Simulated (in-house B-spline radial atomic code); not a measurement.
# Ts⁶⁺: excited configurations

How much energy does it take to promote electrons of Ts⁶⁺ to other shells? Each configuration is solved by itself and compared with the reference.

Program: in-house B-spline radial atomic code version 1. Level of theory: scalar-relativistic (spin-free one-electron X2C) r2SCAN0, spin-polarised, spherical density, exact exchange averaged over the configuration, Fermi nucleus, basis-set limit. These are calculated values, not measurements, unless marked.

### 1 Starting point

| Item | Value |
| --- | --- |
| element | tennessine (Z = 117) |
| charge | +6 |
| electrons | 111 |
| configuration | [Rn] 5f14 6d10 7s1 |
| Hamiltonian | scalar-relativistic (X2C) |
| nucleus | Fermi, rms radius 6.129 fm |

The outer shells:

[Rn] 5f14 6d10 7s1
```
[Rn] core
5f [↑↓][↑↓][↑↓][↑↓][↑↓][↑↓][↑↓]
6d [↑↓][↑↓][↑↓][↑↓][↑↓]
7s [↑ ]
```

Where spins are not typed, each open shell is filled with up spins first.

The configuration is taken from the isoelectronic series, and need not be the lowest at this charge.

Settings, as recorded:

```ini
Z = 117
electrons = 111.0
configuration = [Rn] 5f14 6d10 7s1
hamiltonian = x2c
method = r2scan0
spin_polarised = True
nucleus = fermi
rms_radius = 6.128898200322215
mass_number = 294
atomic_mass = 294.21084
speed_of_light = 137.035999084
exact_exchange = averaged over the configuration
```

This reference run was done before. Its total energy is -53036.294300 hartree, and its levels are (the highest eight at most):

| orbital | occupation | energy (eV) | <r> (bohr) |
| --- | --- | --- | --- |
| 6s down | 1 | -277.02 | 0.8286 |
| 5f up | 7 | -210.97 | 0.6259 |
| 5f down | 7 | -210.86 | 0.6259 |
| 6p up | 3 | -176.64 | 1.016 |
| 6p down | 3 | -176.41 | 1.013 |
| 6d up | 5 | -97.433 | 1.306 |
| 6d down | 5 | -96.700 | 1.298 |
| 7s up | 1 | -86.326 | 1.724 |

### 2 [Rn] 5f14 6d10 8f1

Settings: those of step 1 with these lines changed.

```diff
@@ -2,3 +2,3 @@
 electrons = 111.0
-configuration = [Rn] 5f14 6d10 7s1
+configuration = [Rn] 5f14 6d10 8f1
 hamiltonian = x2c
```

Command:

```bash
$ python run_scf.py task.json out
```

task.json lists these runs, among others, and the program works through them in turn.

From the run's result record (rounded, not every field):

```text
status: converged
iterations: 8
energy [hartree]: {"total": -53033.705928, "kinetic": 79886.2029458, "nuclear": -150515.554205, "coulomb": 18377.9069979, "exact_exchange": -191.986121215, "xc": -590.275545465}
orbitals [hartree, bohr; first row names the columns]:
  - ["name", "occ", "eps", "<r>"]
  - ["1s up", 1.0, -7948.1486, 0.0078911]
  - ["1s down", 1.0, -7948.1486, 0.0078911]
  - ["2s up", 1.0, -1659.6758, 0.036402]
  - ["2s down", 1.0, -1659.6758, 0.036402]
  - ["2p up", 3.0, -1229.7941, 0.037836]
  - ["2p down", 3.0, -1229.7941, 0.037836]
  - ["3s up", 1.0, -453.90704, 0.098227]
  - ["3s down", 1.0, -453.90678, 0.098227]
  - ["3p up", 3.0, -339.42219, 0.10834]
  - ["3p down", 3.0, -339.42187, 0.10834]
  - ["3d up", 5.0, -266.55714, 0.10244]
  - ["3d down", 5.0, -266.55685, 0.10244]
  - ["4s up", 1.0, -135.86876, 0.21125]
  - ["4s down", 1.0, -135.86864, 0.21125]
  - ["4p up", 3.0, -98.616659, 0.2384]
  - ["4p down", 3.0, -98.616584, 0.2384]
  - ["4d up", 5.0, -71.267186, 0.24961]
  - ["4d down", 5.0, -71.267077, 0.24961]
  - ["5s up", 1.0, -39.464259, 0.4165]
  - ["5s down", 1.0, -39.463743, 0.4165]
  - ["5p up", 3.0, -26.900567, 0.48147]
  - ["5p down", 3.0, -26.900059, 0.48148]
  - ["4f up", 7.0, -48.41205, 0.23634]
  - ["4f down", 7.0, -48.411789, 0.23634]
  - ["5d up", 5.0, -16.823005, 0.54452]
  - ["5d down", 5.0, -16.822561, 0.54452]
  - ["6s up", 1.0, -10.536988, 0.82834]
  - ["6s down", 1.0, -10.536616, 0.82829]
  - ["6p up", 3.0, -6.835502, 1.0114]
  - ["6p down", 3.0, -6.8342395, 1.0113]
  - ["5f up", 7.0, -8.1098931, 0.62561]
  - ["5f down", 7.0, -8.109354, 0.6256]
  - ["6d up", 5.0, -3.8937148, 1.2876]
  - ["6d down", 5.0, -3.8913612, 1.2873]
  - ["8f up", 1.0, -0.70162902, 6.3661]
sum_r [bohr^k]: {"-1": 1416.679, "1": 54.735, "2": 86.41936}
energy_minus_base [hartree]: 2.588372
```

It took 0.81 s on 1 thread, shared host.

energy_minus_base is the energy less that of the reference run. Meta-GGA runs start from a PBE run whose iterations are not counted.

### 3 Configuration [Xe] 4f14 5d9 5f14 6s2 6p6 6d10 6f1 7s1

Settings: those of step 2 with these lines changed.

```diff
@@ -2,3 +2,3 @@
 electrons = 111.0
-configuration = [Rn] 5f14 6d10 8f1
+configuration = [Xe] 4f14 5d9 5f14 6s2 6p6 6d10 6f1 7s1
 hamiltonian = x2c
```

From the record:

```text
status: converged
iterations: 8
energy [hartree]: {"total": -53021.3696695, "kinetic": 79878.1352651, "nuclear": -150468.065108, "coulomb": 18349.3642854, "exact_exchange": -191.333128923, "xc": -589.470983567}
orbitals [hartree, bohr; first row names the columns]:
  - ["name", "occ", "eps", "<r>"]
  - ["1s up", 1.0, -7948.5984, 0.0078912]
  - ["1s down", 1.0, -7948.5923, 0.0078912]
  - ["2s up", 1.0, -1660.1509, 0.036402]
  - ["2s down", 1.0, -1660.1255, 0.036402]
  - ["2p up", 3.0, -1230.2684, 0.037836]
  - ["2p down", 3.0, -1230.2438, 0.037836]
  - ["3s up", 1.0, -454.3221, 0.098223]
  - ["3s down", 1.0, -454.3097, 0.098223]
  - ["3p up", 3.0, -339.83145, 0.10834]
  - ["3p down", 3.0, -339.81967, 0.10833]
  - ["3d up", 5.0, -266.97518, 0.10243]
  - ["3d down", 5.0, -266.95349, 0.10244]
  - ["4s up", 1.0, -136.24839, 0.21122]
  - ["4s down", 1.0, -136.2213, 0.21124]
  - ["4p up", 3.0, -98.984544, 0.23835]
  - ["4p down", 3.0, -98.965978, 0.23836]
  - ["4d up", 5.0, -71.633525, 0.24954]
  - ["4d down", 5.0, -71.608721, 0.24961]
  - ["5s up", 1.0, -39.788286, 0.41602]
  - ["5s down", 1.0, -39.704372, 0.41578]
  - ["5p up", 3.0, -27.187577, 0.48036]
  - ["5p down", 3.0, -27.078201, 0.48024]
  - ["4f up", 7.0, -48.779124, 0.23624]
  - ["4f down", 7.0, -48.757847, 0.23621]
  - ["5d up", 5.0, -17.067362, 0.5419]
  - ["5d down", 4.0, -16.985738, 0.54285]
  - ["5f up", 7.0, -8.298549, 0.6181]
  - ["5f down", 7.0, -8.2196705, 0.61929]
  - ["6s up", 1.0, -10.590029, 0.82037]
  - ["6s down", 1.0, -10.548956, 0.82186]
  - ["6p up", 3.0, -6.7993045, 1.0016]
  - ["6p down", 3.0, -6.7702239, 0.99863]
  - ["6d up", 5.0, -3.7978517, 1.2762]
  - ["6d down", 5.0, -3.743968, 1.2648]
  - ["6f up", 1.0, -1.7147272, 1.9919]
  - ["7s up", 1.0, -3.3036607, 1.6942]
sum_r [bohr^k]: {"-1": 1416.291, "1": 51.1323, "2": 47.4415}
energy_minus_base [hartree]: 14.9246305
```

Run time: 0.82 s. Hardware: 1 thread, shared host.

### 4 Run with [Rn] 5f13 6d10 7s1 8d1

Settings: those of step 3 with these lines changed.

```diff
@@ -2,3 +2,3 @@
 electrons = 111.0
-configuration = [Xe] 4f14 5d9 5f14 6s2 6p6 6d10 6f1 7s1
+configuration = [Rn] 5f13 6d10 7s1 8d1
 hamiltonian = x2c
```

From the record:

```text
status: converged
iterations: 8
energy [hartree]: {"total": -53029.2873374, "kinetic": 79887.5921255, "nuclear": -150466.284665, "coulomb": 18330.497202, "exact_exchange": -191.55180213, "xc": -589.540197841}
orbitals [hartree, bohr; first row names the columns]:
  - ["name", "occ", "eps", "<r>"]
  - ["1s up", 1.0, -7948.6094, 0.0078912]
  - ["1s down", 1.0, -7948.6033, 0.0078912]
  - ["2s up", 1.0, -1660.1777, 0.036403]
  - ["2s down", 1.0, -1660.1741, 0.036403]
  - ["2p up", 3.0, -1230.2973, 0.037837]
  - ["2p down", 3.0, -1230.2952, 0.037837]
  - ["3s up", 1.0, -454.45819, 0.098228]
  - ["3s down", 1.0, -454.43734, 0.098226]
  - ["3p up", 3.0, -339.97373, 0.10834]
  - ["3p down", 3.0, -339.95038, 0.10834]
  - ["3d up", 5.0, -267.10837, 0.10244]
  - ["3d down", 5.0, -267.08681, 0.10244]
  - ["4s up", 1.0, -136.39948, 0.21123]
  - ["4s down", 1.0, -136.38534, 0.21124]
  - ["4p up", 3.0, -99.137498, 0.23837]
  - ["4p down", 3.0, -99.128769, 0.23837]
  - ["4d up", 5.0, -71.78651, 0.24957]
  - ["4d down", 5.0, -71.775868, 0.24955]
  - ["5s up", 1.0, -39.963704, 0.41617]
  - ["5s down", 1.0, -39.912322, 0.41601]
  - ["5p up", 3.0, -27.374236, 0.4807]
  - ["5p down", 3.0, -27.309496, 0.48049]
  - ["4f up", 7.0, -48.941575, 0.23625]
  - ["4f down", 7.0, -48.920055, 0.23632]
  - ["5d up", 5.0, -17.266066, 0.54257]
  - ["5d down", 5.0, -17.189972, 0.54255]
  - ["6s up", 1.0, -10.832, 0.82097]
  - ["6s down", 1.0, -10.785704, 0.82261]
  - ["6p up", 3.0, -7.0441835, 1.0006]
  - ["6p down", 3.0, -7.0147078, 0.99922]
  - ["5f up", 7.0, -8.5110869, 0.61948]
  - ["5f down", 6.0, -8.4535269, 0.61996]
  - ["6d up", 5.0, -4.0260405, 1.2671]
  - ["6d down", 5.0, -3.9885507, 1.2606]
  - ["7s up", 1.0, -3.4992973, 1.6746]
  - ["8d up", 1.0, -0.99330848, 4.7427]
sum_r [bohr^k]: {"-1": 1416.274, "1": 53.73942, "2": 67.5453}
energy_minus_base [hartree]: 7.00696262
```

Run time: 0.86 s. Hardware: 1 thread, shared host.

### 5 Configuration [Xe] 4f14 5d9 5f14 6s2 6p6 6d10 7s1 8s1

Settings: those of step 4 with these lines changed.

```diff
@@ -2,3 +2,3 @@
 electrons = 111.0
-configuration = [Rn] 5f13 6d10 7s1 8d1
+configuration = [Xe] 4f14 5d9 5f14 6s2 6p6 6d10 7s1 8s1
 hamiltonian = x2c
```

From the record:

```text
status: converged
iterations: 9
energy [hartree]: {"total": -53021.2304218, "kinetic": 79879.2403478, "nuclear": -150451.638762, "coulomb": 18331.8142753, "exact_exchange": -191.339401761, "xc": -589.306881049}
orbitals [hartree, bohr; first row names the columns]:
  - ["name", "occ", "eps", "<r>"]
  - ["1s up", 1.0, -7948.7485, 0.0078912]
  - ["1s down", 1.0, -7948.7404, 0.0078912]
  - ["2s up", 1.0, -1660.3075, 0.036402]
  - ["2s down", 1.0, -1660.281, 0.036402]
  - ["2p up", 3.0, -1230.4251, 0.037836]
  - ["2p down", 3.0, -1230.3999, 0.037836]
  - ["3s up", 1.0, -454.4839, 0.098223]
  - ["3s down", 1.0, -454.47197, 0.098223]
  - ["3p up", 3.0, -339.99291, 0.10834]
  - ["3p down", 3.0, -339.98227, 0.10833]
  - ["3d up", 5.0, -267.13673, 0.10243]
  - ["3d down", 5.0, -267.11605, 0.10244]
  - ["4s up", 1.0, -136.41095, 0.21122]
  - ["4s down", 1.0, -136.38305, 0.21124]
  - ["4p up", 3.0, -99.146561, 0.23835]
  - ["4p down", 3.0, -99.127399, 0.23836]
  - ["4d up", 5.0, -71.795372, 0.24954]
  - ["4d down", 5.0, -71.770162, 0.24961]
  - ["5s up", 1.0, -39.948892, 0.416]
  - ["5s down", 1.0, -39.865643, 0.41577]
  - ["5p up", 3.0, -27.34687, 0.48036]
  - ["5p down", 3.0, -27.238751, 0.48021]
  - ["4f up", 7.0, -48.94079, 0.23624]
  - ["4f down", 7.0, -48.920093, 0.23621]
  - ["5d up", 5.0, -17.226438, 0.54191]
  - ["5d down", 4.0, -17.145593, 0.54282]
  - ["5f up", 7.0, -8.456974, 0.61806]
  - ["5f down", 7.0, -8.3792985, 0.61926]
  - ["6s up", 1.0, -10.751447, 0.81999]
  - ["6s down", 1.0, -10.708245, 0.82188]
  - ["6p up", 3.0, -6.9549614, 1.0001]
  - ["6p down", 3.0, -6.9297368, 0.99809]
  - ["6d up", 5.0, -3.9351966, 1.2664]
  - ["6d down", 5.0, -3.8973763, 1.2599]
  - ["7s up", 1.0, -3.4110088, 1.6747]
  - ["8s up", 1.0, -1.6469516, 3.1787]
sum_r [bohr^k]: {"-1": 1416.155, "1": 52.21889, "2": 53.70476}
energy_minus_base [hartree]: 15.0638782
```

Run time: 0.89 s. Hardware: 1 thread, shared host.

### 6 [Xe] 4f14 5d10 5f14 6s2 6p5 6d10 7s1 7f1

Settings: those of step 5 with these lines changed.

```diff
@@ -2,3 +2,3 @@
 electrons = 111.0
-configuration = [Xe] 4f14 5d9 5f14 6s2 6p6 6d10 7s1 8s1
+configuration = [Xe] 4f14 5d10 5f14 6s2 6p5 6d10 7s1 7f1
 hamiltonian = x2c
```

From the record:

```text
status: converged
iterations: 8
energy [hartree]: {"total": -53030.6761223, "kinetic": 79884.5836793, "nuclear": -150496.00922, "coulomb": 18362.3817016, "exact_exchange": -191.68970031, "xc": -589.942582869}
orbitals [hartree, bohr; first row names the columns]:
  - ["name", "occ", "eps", "<r>"]
  - ["1s up", 1.0, -7948.3439, 0.0078911]
  - ["1s down", 1.0, -7948.3302, 0.0078911]
  - ["2s up", 1.0, -1659.854, 0.036402]
  - ["2s down", 1.0, -1659.848, 0.036402]
  - ["2p up", 3.0, -1229.9719, 0.037836]
  - ["2p down", 3.0, -1229.9649, 0.037836]
  - ["3s up", 1.0, -454.07313, 0.098226]
  - ["3s down", 1.0, -454.06574, 0.098227]
  - ["3p up", 3.0, -339.5868, 0.10834]
  - ["3p down", 3.0, -339.58016, 0.10834]
  - ["3d up", 5.0, -266.72104, 0.10244]
  - ["3d down", 5.0, -266.71593, 0.10244]
  - ["4s up", 1.0, -136.03214, 0.21125]
  - ["4s down", 1.0, -136.02026, 0.21125]
  - ["4p up", 3.0, -98.777763, 0.23839]
  - ["4p down", 3.0, -98.767775, 0.23839]
  - ["4d up", 5.0, -71.427663, 0.24961]
  - ["4d down", 5.0, -71.419084, 0.2496]
  - ["5s up", 1.0, -39.624632, 0.41643]
  - ["5s down", 1.0, -39.599567, 0.41652]
  - ["5p up", 3.0, -27.056117, 0.48144]
  - ["5p down", 3.0, -27.036053, 0.48153]
  - ["4f up", 7.0, -48.571886, 0.23633]
  - ["4f down", 7.0, -48.564311, 0.23632]
  - ["5d up", 5.0, -16.97625, 0.54437]
  - ["5d down", 5.0, -16.957285, 0.54396]
  - ["5f up", 7.0, -8.2576023, 0.62456]
  - ["5f down", 7.0, -8.2337245, 0.62356]
  - ["6s up", 1.0, -10.679652, 0.82567]
  - ["6s down", 1.0, -10.586842, 0.82481]
  - ["6p up", 3.0, -6.9458296, 1.0073]
  - ["6p down", 2.0, -6.8725187, 1.0053]
  - ["6d up", 5.0, -3.9645596, 1.2755]
  - ["6d down", 5.0, -3.8884525, 1.2746]
  - ["7s up", 1.0, -3.4497959, 1.6786]
  - ["7f up", 1.0, -1.0417325, 4.0201]
sum_r [bohr^k]: {"-1": 1416.528, "1": 52.87666, "2": 60.46082}
energy_minus_base [hartree]: 5.61817774
```

Wall time 0.84 s (1 thread, shared host).

### 7 Run with [Xe] 4f14 5d10 5f14 6s2 6p5 6d10 7s1 7d1

Settings: those of step 6 with these lines changed.

```diff
@@ -2,3 +2,3 @@
 electrons = 111.0
-configuration = [Xe] 4f14 5d10 5f14 6s2 6p5 6d10 7s1 7f1
+configuration = [Xe] 4f14 5d10 5f14 6s2 6p5 6d10 7s1 7d1
 hamiltonian = x2c
```

From the record:

```text
status: converged
iterations: 8
energy [hartree]: {"total": -53031.2621767, "kinetic": 79885.1262854, "nuclear": -150507.376611, "coulomb": 18372.6747696, "exact_exchange": -191.695006773, "xc": -589.991613675}
orbitals [hartree, bohr; first row names the columns]:
  - ["name", "occ", "eps", "<r>"]
  - ["1s up", 1.0, -7948.2459, 0.0078911]
  - ["1s down", 1.0, -7948.2323, 0.0078911]
  - ["2s up", 1.0, -1659.7568, 0.036402]
  - ["2s down", 1.0, -1659.7501, 0.036402]
  - ["2p up", 3.0, -1229.8749, 0.037836]
  - ["2p down", 3.0, -1229.867, 0.037836]
  - ["3s up", 1.0, -453.9781, 0.098226]
  - ["3s down", 1.0, -453.97099, 0.098227]
  - ["3p up", 3.0, -339.4919, 0.10834]
  - ["3p down", 3.0, -339.4856, 0.10834]
  - ["3d up", 5.0, -266.62624, 0.10244]
  - ["3d down", 5.0, -266.62105, 0.10244]
  - ["4s up", 1.0, -135.93836, 0.21125]
  - ["4s down", 1.0, -135.92606, 0.21125]
  - ["4p up", 3.0, -98.683991, 0.23839]
  - ["4p down", 3.0, -98.673679, 0.23839]
  - ["4d up", 5.0, -71.334049, 0.24961]
  - ["4d down", 5.0, -71.324979, 0.2496]
  - ["5s up", 1.0, -39.53186, 0.41643]
  - ["5s down", 1.0, -39.506052, 0.41653]
  - ["5p up", 3.0, -26.963313, 0.48144]
  - ["5p down", 3.0, -26.942755, 0.48154]
  - ["4f up", 7.0, -48.478128, 0.23633]
  - ["4f down", 7.0, -48.470478, 0.23632]
  - ["5d up", 5.0, -16.883616, 0.54439]
  - ["5d down", 5.0, -16.864142, 0.54397]
  - ["5f up", 7.0, -8.1653296, 0.62468]
  - ["5f down", 7.0, -8.1409274, 0.62361]
  - ["6s up", 1.0, -10.590396, 0.82577]
  - ["6s down", 1.0, -10.494574, 0.82494]
  - ["6p up", 3.0, -6.8576908, 1.007]
  - ["6p down", 2.0, -6.782021, 1.0057]
  - ["6d up", 5.0, -3.8764188, 1.2774]
  - ["6d down", 5.0, -3.8010059, 1.276]
  - ["7s up", 1.0, -3.3674835, 1.6931]
  - ["7d up", 1.0, -1.599966, 2.8319]
sum_r [bohr^k]: {"-1": 1416.624, "1": 51.72119, "2": 51.39295}
energy_minus_base [hartree]: 5.03212326
```

Wall time 0.85 s (1 thread, shared host).

### 8 The excitation energies

| net move | configuration | 2|M_S|+1 | energy above the reference (eV) | largest <r> (bohr) |
| --- | --- | --- | --- | --- |
| 7s → 8f | [Rn] 5f14 6d10 8f1 | 2 | 70.433 | 6.37 |
| 6p → 7d | [Xe] 4f14 5d10 5f14 6s2 6p5 6d10 7s1 7d1 | 4 | 136.93 | 2.83 |
| 6p → 7f | [Xe] 4f14 5d10 5f14 6s2 6p5 6d10 7s1 7f1 | 4 | 152.88 | 4.02 |
| 5f → 8d | [Rn] 5f13 6d10 7s1 8d1 | 4 | 190.67 | 4.74 |
| 5d → 6f | [Xe] 4f14 5d9 5f14 6s2 6p6 6d10 6f1 7s1 | 4 | 406.12 | 1.99 |
| 5d → 8s | [Xe] 4f14 5d9 5f14 6s2 6p6 6d10 7s1 8s1 | 4 | 409.91 | 3.18 |

**Reading.** At the bottom stands 7s → 8f (70.433 eV), at the top 5d → 8s (409.91 eV). 4 of them lie more than 60 % above minus the reference's highest level (86.326 eV), in the range where a state can decay by emitting an electron. The reference has 2|M_S|+1 = 2; 5 of the configurations differ from it in spin. These are spherical averages at the typed spins, not spectroscopic levels.
